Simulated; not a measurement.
**ThAs2 (UAs2 type): exact exchange against the cheap answer**

Aim: see how the gap and pressure of ThAs2 (UAs2 type) move with the amount and range of exact exchange, and what each run costs.

Program: an electronic-structure code. Level of theory: DFT at several levels, plane waves, PAW. These are calculated values, not measurements.

3 further runs of the same task are left out: 1 for a known fault of the program, 1 that didn't finish, 1 set aside as unsound or not needed.

### 1 The structure to begin with

The structure is tetragonal, space group P4/nmm (No. 129). Conventional cell: a = 4.114 Å, b = 4.114 Å, c = 8.457 Å, α = 90.00°, β = 90.00°, γ = 90.00°. Around Th (site symmetry 4mm) lie 9 As at 2.98 to 3.15 Å. As (site symmetry 4mm) has 5 Th at 2.98 to 3.04 Å as nearest neighbours. As (site symmetry -4m2) is surrounded by 4 As at 2.91 Å and 4 Th at 3.15 Å.

Coordinates:

```xyz
6
Lattice="4.1144 0.0000 0.0000 0.0000 4.1144 0.0000 0.0000 0.0000 8.4569" Properties=species:S:1:pos:R:3 pbc="T T T"
Th    2.0572    0.0000    2.3896
Th    0.0000    2.0572    6.0673
As    2.0572    0.0000    5.4247
As    0.0000    2.0572    3.0322
As    0.0000    0.0000    0.0000
As    2.0572    2.0572    0.0000
```

At PBE, an earlier run found 1.52 GPa for this cell of 23.860 Å³/atom (6×6×4 mesh), no gap.

The cell stays fixed from here on.

Levels to run, all on a 4×4×2 mesh: PBE; LC-ωPBE; ωPBEh; HSE06 form (fraction 0.45, screening 0.3 Å⁻¹). Hardware: 8 threads of Arm Neoverse V1, shared host.

### 2 PBE

The input, input.yaml:

```yaml
crystal:
  lattice:
    - [4.114425948, 0.0, 0.0]
    - [0.0, 4.114425948, 0.0]
    - [0.0, 0.0, 8.4569213186]
  atoms:
    - { symbol: Th, position: [0.5, 0.0, 0.2825669516] }
    - { symbol: Th, position: [0.0, 0.5, 0.7174330484] }
    - { symbol: As, position: [0.5, 0.0, 0.6414480744] }
    - { symbol: As, position: [0.0, 0.5, 0.3585519256] }
    - { symbol: As, position: [0.0, 0.0, 0.0] }
    - { symbol: As, position: [0.5, 0.5, 0.0] }
basis:
  ecutwfc: 420
  ecutrho_ratio: 4
kpoints:
  mp_grid: { grid: [4, 4, 2] }
hamiltonian:
  xc: pbe
scf:
  occupations: { method: gaussian, width: 0.05 }
output:
  forces: true
  stress: true
  eigenvalues: true
  populations: true
  hubbard: { sites: [{ species: Th, l: f }] }
  write_density: true
  write_potential: true
  elf: true
  volumetric_format: npy
```

The run is started by

```sh
$ dft run input.yaml --threads 8 --pin off --max-ram 12288MiB --backend cpu --events-out ev --progress --plain --runs-dir out
```

The log of the run:

```text
Warning: RAYON_NUM_THREADS=8 ignored (pool sized by the plan → 8); use --threads N
Th: projections on atomic orbitals take those of the free atom [Xe 4f14 5d10] 5f0 6s2 6p6 6d2 7s2, of charge +0.00 (hamiltonian.pseudopotentials.projection_atoms); the dataset's partial waves leave at most 9.8e-5 of an orbital's norm unspanned inside its sphere
Engine: dft, aarch64-unknown-linux-gnu
Pseudopotentials: kind: paw
Pseudopotential: Th, paw, valence charge 12, recommended cutoff 420 eV (normal), Th.paw
Pseudopotential: As, paw, valence charge 15, recommended cutoff 420 eV (normal), As.paw
Functional definition: PBE
  parameter kappa = 0.804
  parameter beta = 0.06672455060314922
  exchange = pbe_x(kappa = kappa, mu = beta*pi^2/3)
  correlation = pbe_c(beta = beta)
Crystal: 6 atoms, lattice volume = 143.163 Å³
Basis set: ecut = 420 eV, 2797 PW (Γ), exchange–correlation on 60×60×120 points (8 copies of the dense FFT grid, shifted against one another)
Bands: 51, of which v1, the nominal top of the filled ones, is band 42 counted from 1 (41 counted from 0)
Symmetry: 16 space group operations
Space group: P4/nmm (ITA 129), of the structure as read, at distance tolerance 5.2e-5 Å
k-points: 12 of 32
Non-local potential: Th, projectors of the file, l = 0: 3, l = 1: 2, l = 2: 2, l = 3: 3
Non-local potential: As, projectors of the file, l = 0: 2, l = 1: 2, l = 2: 3, l = 3: 1
PAW form: soft (Blöchl's): semilocal exchange-correlation on the pseudo side does not see the compensation charge
PAW one-centre angular grid: Th, 590 points (default); XC on 64 Gauss nodes
PAW one-centre angular grid: As, 590 points (default); XC on 64 Gauss nodes
Initial density: superposition of atomic densities (neutral atoms: chi_scale 0, normalization atom), corrected by the library's trained network
Initial wavefunctions: pseudopotential atomic-orbital guess
Functional: x = pbe(κ = 0.804, μ = 0.2195149727645171), c = pbe(β = 0.06672455060314922)
SCF iter   1: F=—  HF=-45898.223635 eV  |F-HF|=—  |Δ(HF+E_count)|=         —  Δρ=5.85e-3  dr2=2.78e-2  ethr=1.77e-3  ⟨swp⟩=5.7  Hψ=2161  notcnv=0
preconditioner: auto → Resta (q_TF=auto, 2.496 Å⁻¹)  ε∞=4.6  [insulator: Δε(μ)=0.088 eV  Ē_g=10.276 eV  σ=0.050 eV  W_gap=0.79  n_scr=38 (ndim 8)  ℏωp=19.6 eV  f_vac=0.000  D(μ)=2.61/eV (n_scr^D=16)  ε∞_Penn≈4.6]
SCF iter   2: F=—  HF=-45898.227884 eV  |F-HF|=—  |Δ(HF+E_count)|=   4.25e-3  Δρ=3.21e-3  dr2=5.36e-3  ethr=3.31e-5  ⟨swp⟩=2.4  Hψ=884  notcnv=0  defer=40
SCF iter   3: F=—  HF=-45898.232812 eV  |F-HF|=—  |Δ(HF+E_count)|=   4.93e-3  Δρ=7.62e-4  dr2=6.46e-4  ethr=6.38e-6  ⟨swp⟩=2.0  Hψ=804  notcnv=0  defer=40
SCF iter   4: F=—  HF=-45898.233092 eV  |F-HF|=—  |Δ(HF+E_count)|=   2.80e-4  Δρ=1.51e-4  dr2=7.01e-5  ethr=7.69e-7  ⟨swp⟩=2.2  Hψ=1014  notcnv=0  defer=40
SCF iter   5: F=—  HF=-45898.233108 eV  |F-HF|=—  |Δ(HF+E_count)|=   1.60e-5  Δρ=4.83e-5  dr2=1.91e-6  ethr=8.34e-8  ⟨swp⟩=2.0  Hψ=1049  notcnv=0  defer=40
SCF iter   6: F=—  HF=-45898.233110 eV  |F-HF|=—  |Δ(HF+E_count)|=   2.07e-6  Δρ=9.59e-6  dr2=1.24e-7  ethr=2.28e-9  ⟨swp⟩=2.0  Hψ=1062  notcnv=0  defer=40
SCF iter   7: F=-45898.233110 eV  HF=-45898.233110 eV  |F-HF|=7.87e-9  |Δ(HF+E_count)|=   5.18e-8  Δρ=4.05e-6  dr2=2.08e-8  ethr=1.19e-10  ⟨swp⟩=15.1  Hψ=4583  notcnv=0
SCF 1 converged in 7 iterations: F = -45898.233110 eV  dr2 = 2.08e-8
SCF converged after 7 iterations
Free energy (F): -45898.233110 eV
Harris-Foulkes:  -45898.233110 eV  (|F-HF|=7.87e-9)
Internal energy: -45898.228627 eV  (E = F + TS)
E sigma→0 (E₀):  -45898.230869 eV
Entropy (-TS):   -0.004483 eV (-0.747 meV/atom)
Fermi energy:    13.031801 eV
--- Per-component energies (eV) ---
  E_band       = -792.036692
  E_kinetic    = 866.214115
  E_local      = -7429.904897  (includes V_loc(G=0)·N_el)
  E_nonlocal   = -2364.727953
  E_hartree    = 3988.112535
  E_xc         = -1096.984362
  E_vxc        = -675.379384  (∫ρ·V_xc dr)
  E_paw        = -31437.990593  (= ΣΔE_a)
  E_vpaw       = 835.536760  (= ΣTr[D̂ρ^β])
  E_aug_tail   = 0.000033  (compensation charges beyond the density's cutoff)
  E_ewald      = -8422.947506
  E_smearing   = -0.004483  (= −TS)
  E_closure    = 0.000000  (closes the sum)
  Σ components = -45898.233110   (vs F -45898.233110, Δ=0.00e0)
--- Forces (eV/Å), atoms counted from 1 ---
  atom   1  Th     0.00000000     0.00000000    -0.04355961
  atom   2  Th     0.00000000     0.00000000     0.04355961
  atom   3  As    -0.00000000     0.00000000     0.02169093
  atom   4  As    -0.00000000     0.00000000    -0.02169093
  atom   5  As    -0.00000000     0.00000000    -0.00000000
  atom   6  As    -0.00000000     0.00000000    -0.00000000
  max |Σ_I F_I| component: 3.58e-18 eV/Å
--- Stress (GPa, compression-positive) ---
        1.036057       0.000000       0.000000
        0.000000       1.036057       0.000000
        0.000000       0.000000       1.040085
  P = ⅓ Tr σ = 1.0374 GPa (10.374 kbar)
--- Band table (eV; the first three rows and the last of 12) ---
  k-point 0: bands = ["-26.1050", "-26.1000", "-22.5655", "-22.5464", "-22.5186", "-22.4950", "-22.4409", "-22.4409", "-22.4279", "-22.4279", "-22.4104", "-22.3850", "-21.4306", "-21.4301", "-21.4125", "-21.4125", "-21.4107", "-21.4107", "-21.3896", "-21.3883", "-21.3742", "-21.3734", "-4.5430", "-4.1344", "-4.0053", "-4.0053", "-3.9547", "-3.9547", "0.5480", "2.9538", "2.9781", "5.0946", "9.1837", "9.6470", "9.6470", "10.1888", "11.1690", "11.7985", "11.7985", "12.6341", "12.6781", "12.6781", "13.8274", "14.7258", "15.0232", "15.0232", "15.2802", "15.2802", "15.2921", "15.3692", "15.4343"]
  k-point 1: bands = ["-26.1044", "-26.1006", "-22.5655", "-22.5464", "-22.5186", "-22.4950", "-22.4409", "-22.4409", "-22.4279", "-22.4279", "-22.4104", "-22.3850", "-21.4306", "-21.4301", "-21.4125", "-21.4125", "-21.4107", "-21.4107", "-21.3896", "-21.3883", "-21.3742", "-21.3734", "-4.3782", "-4.3282", "-3.9958", "-3.9958", "-3.9644", "-3.9644", "0.8113", "2.4098", "3.1526", "5.0954", "9.4591", "9.6794", "9.6794", "10.9840", "11.0269", "11.6844", "11.6844", "12.1538", "12.7587", "12.7587", "13.3258", "13.9162", "15.0373", "15.0373", "15.1627", "15.1627", "15.1663", "15.4367", "15.7352"]
  k-point 2: bands = ["-26.0967", "-26.0932", "-22.5554", "-22.5420", "-22.5224", "-22.5055", "-22.4390", "-22.4390", "-22.4298", "-22.4297", "-22.4065", "-22.3886", "-21.4309", "-21.4306", "-21.4122", "-21.4121", "-21.4110", "-21.4109", "-21.3899", "-21.3890", "-21.3737", "-21.3731", "-4.4457", "-4.3356", "-4.2880", "-4.1285", "-3.9576", "-3.9215", "1.1128", "3.3377", "3.4975", "4.0623", "8.6781", "10.1462", "10.3394", "10.4653", "10.5831", "11.2105", "11.2485", "11.5749", "12.0122", "13.5235", "13.8564", "14.0103", "14.2269", "14.5723", "14.9376", "15.3488", "15.4567", "15.5589", "15.7229"]
  k-point 11: bands = ["-26.0751", "-26.0751", "-22.5338", "-22.5338", "-22.5313", "-22.5313", "-22.4419", "-22.4419", "-22.4266", "-22.4266", "-22.3944", "-22.3944", "-21.4307", "-21.4307", "-21.4130", "-21.4130", "-21.4107", "-21.4107", "-21.3859", "-21.3859", "-21.3722", "-21.3722", "-4.4184", "-4.4184", "-4.3919", "-4.3919", "-4.1415", "-4.1415", "2.8798", "2.8798", "3.0346", "3.0346", "7.7439", "7.7439", "10.0731", "10.0731", "11.3270", "11.3270", "12.0519", "12.0519", "12.6210", "12.6210", "15.0432", "15.0432", "15.3031", "15.3031", "15.5283", "15.5283", "15.6186", "15.6186", "15.7428"]
--- Löwdin populations: 6 sites ---
  site symbol       q [e]
     0     Th     11.7536
     1     Th     11.7536
     2     As     15.1890
     3     As     15.1890
     4     As     14.9902
     5     As     14.9902
  spilling = 0.001600 (of n_electrons = 84.000000)
--- Occupation matrices: 2 shells (Löwdin-built; ε = 2.00e-2, provisional) ---
  Th0 f_5F: site group C4v (4mm)
  Th0 f_5F -      Tr n = 0.3202  λ = 0.029 0.029 0.037 0.037 0.047 0.070 0.070  [5× z3 0.20 E(0.40) | 2× xz2 0.29 E(1.00)]
  Th1 f_5F: site group C4v (4mm)
  Th1 f_5F -      Tr n = 0.3202  λ = 0.029 0.029 0.037 0.037 0.047 0.070 0.070  [5× z3 0.20 E(0.40) | 2× xz2 0.29 E(1.00)]
  Tr n, λ and their labels are of the run-group-symmetrised matrices; stabiliser: 32 of 32 elements of G0×{1,Θ} (closed), max defect 2.0e-16 at τ = 4.2e-3
```

It took 1.5 s on 8 threads of Arm Neoverse V1, shared host; peak memory 0.69 GiB.

In short: volume 23.860 Å³/atom, pressure 1.04 GPa, a metal on this mesh.

Density in a lattice plane of the grid's cell (edges 4.11 and 8.46 Å, at 0.000 of the third edge), which holds Th and As.

Ten even steps from ' ' (0.05 e/Å³) to '@' (33.84 e/Å³):
```
--..                  ..
                        
                        
                        
                        
            ..          
          ==%%==        
          ::==::        
                        
                        
                        
                        
                        
                        
                        
                        
                        
                        
--..                  ..
@@==                  ==
```
Columns run along the first of these edges and rows up along the second, over one cell in 12 and 20 even steps from the bottom left corner. Atoms in the plane (fractional): Th at (0.50, 0.28), As at (0.50, 0.64), As at (0.00, 0.00).

ELF in the same plane.

Ten even steps from '0' (0.00) to '9' (0.83):
```
357631013675
887510001578
885211111258
432345554323
124777777742
137885458873
147872227874
137874247873
125787778752
012467776421
100123432100
110148984101
111599799511
112891019821
112793039721
432599899523
885345554358
888621112688
357741114775
426641114662
```
Columns run along the first of these edges and rows up along the second, over one cell in 12 and 20 even steps from the bottom left corner. Atoms in the plane (fractional): Th at (0.50, 0.28), As at (0.50, 0.64), As at (0.00, 0.00).

Both are smooth fields of the valence electrons: close to the nuclei they are not physical.

The highest ELF values outside the cores: 0.77 beside As, off the lines to its neighbours, 1.2 Å from As; 0.69 on the As–Th line, 1.1 Å from As.

[end of part 1 of 4]
